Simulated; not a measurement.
# NbS2Br2: the cost of one run

Method: DFT PBE+D3(BJ), scalar-relativistic, plane waves, PAW.

5 further runs of the same task are left out: 5 set aside as unsound or not needed.

### 1 Starting point

Symmetry: C2/m, No. 12, monoclinic system. The conventional cell has a = 6.664 Å, b = 11.450 Å, c = 7.153 Å, α = 90.00°, β = 109.52°, γ = 90.00°. Nb (site symmetry 2) is surrounded by 4 S at 2.49 to 2.50 Å and 4 Br at 2.75 to 2.78 Å. S (site symmetry m) is surrounded by 1 S at 2.01 Å and 2 Nb at 2.50 Å. Around S (site symmetry m) lie 1 S at 2.01 Å and 2 Nb at 2.49 Å. Br (site symmetry 1) has 2 Nb at 2.75 to 2.78 Å as nearest neighbours.

Structure file:

```cif
data_structure
_symmetry_space_group_name_H-M 'P 1'
_symmetry_Int_Tables_number 1
_cell_length_a 6.6243
_cell_length_b 6.6243
_cell_length_c 7.1535
_cell_angle_alpha 99.677
_cell_angle_beta 99.677
_cell_angle_gamma 119.600
_cell_volume 257.25
loop_
_atom_site_label
_atom_site_type_symbol
_atom_site_fract_x
_atom_site_fract_y
_atom_site_fract_z
_atom_site_occupancy
Nb1 Nb 0.87426 0.12574 0.00000 1
Nb2 Nb 0.12574 0.87426 0.00000 1
S1 S 0.86139 0.86139 0.69797 1
S2 S 0.13861 0.13861 0.30203 1
S3 S 0.32152 0.32152 0.12902 1
S4 S 0.67848 0.67848 0.87098 1
Br1 Br 0.56489 0.97333 0.22977 1
Br2 Br 0.97333 0.56489 0.22977 1
Br3 Br 0.43511 0.02667 0.77023 1
Br4 Br 0.02667 0.43511 0.77023 1
```

The structure comes from the Materials Project (structure only).

(A quick probe on a coarse mesh, which set the mesh and smearing, is not shown.)

### 3 Full relaxation

input.yaml

```yaml
crystal:
  lattice:
    - [3.3321806015, -5.72522212, 0.0]
    - [3.3321806015, 5.72522212, 0.0]
    - [-2.3905001605, 0.0, 6.7422578548]
  atoms:
    - { symbol: Nb, position: [0.87425685, 0.12574315, 0.0] }
    - { symbol: Nb, position: [0.12574315, 0.87425685, 0.0] }
    - { symbol: S, position: [0.86138913, 0.86138913, 0.69796707] }
    - { symbol: S, position: [0.13861087, 0.13861087, 0.30203293] }
    - { symbol: S, position: [0.32151627, 0.32151627, 0.12902435] }
    - { symbol: S, position: [0.67848373, 0.67848373, 0.87097565] }
    - { symbol: Br, position: [0.56489175, 0.97332754, 0.22977445] }
    - { symbol: Br, position: [0.97332754, 0.56489175, 0.22977445] }
    - { symbol: Br, position: [0.43510825, 0.02667246, 0.77022555] }
    - { symbol: Br, position: [0.02667246, 0.43510825, 0.77022555] }
basis:
  ecutwfc: 420
kpoints:
  mp_grid: { grid: [4, 4, 4] }
hamiltonian:
  xc: pbe
  dispersion: d3bj
scf:
  occupations: { method: gaussian, width: 0.02 }
output:
  forces: true
  stress: true
  eigenvalues: true
  write_density: true
  write_potential: true
  elf: true
  volumetric_format: npy
relax:
  adjacent_minimum: "off"
  f_tol: 0.02
  max_steps: 70
  cell: { stress_tol: 0.1 }
```

Run with:

```console
> dft run input.yaml --threads 2 --pin off --max-ram 5120MiB --backend cpu --events-out ev --progress --plain --runs-dir out
```

What time and memory should one allow on 2 threads of Arm Neoverse V1, shared host?

About 69 s, with a peak of 0.66 GiB.
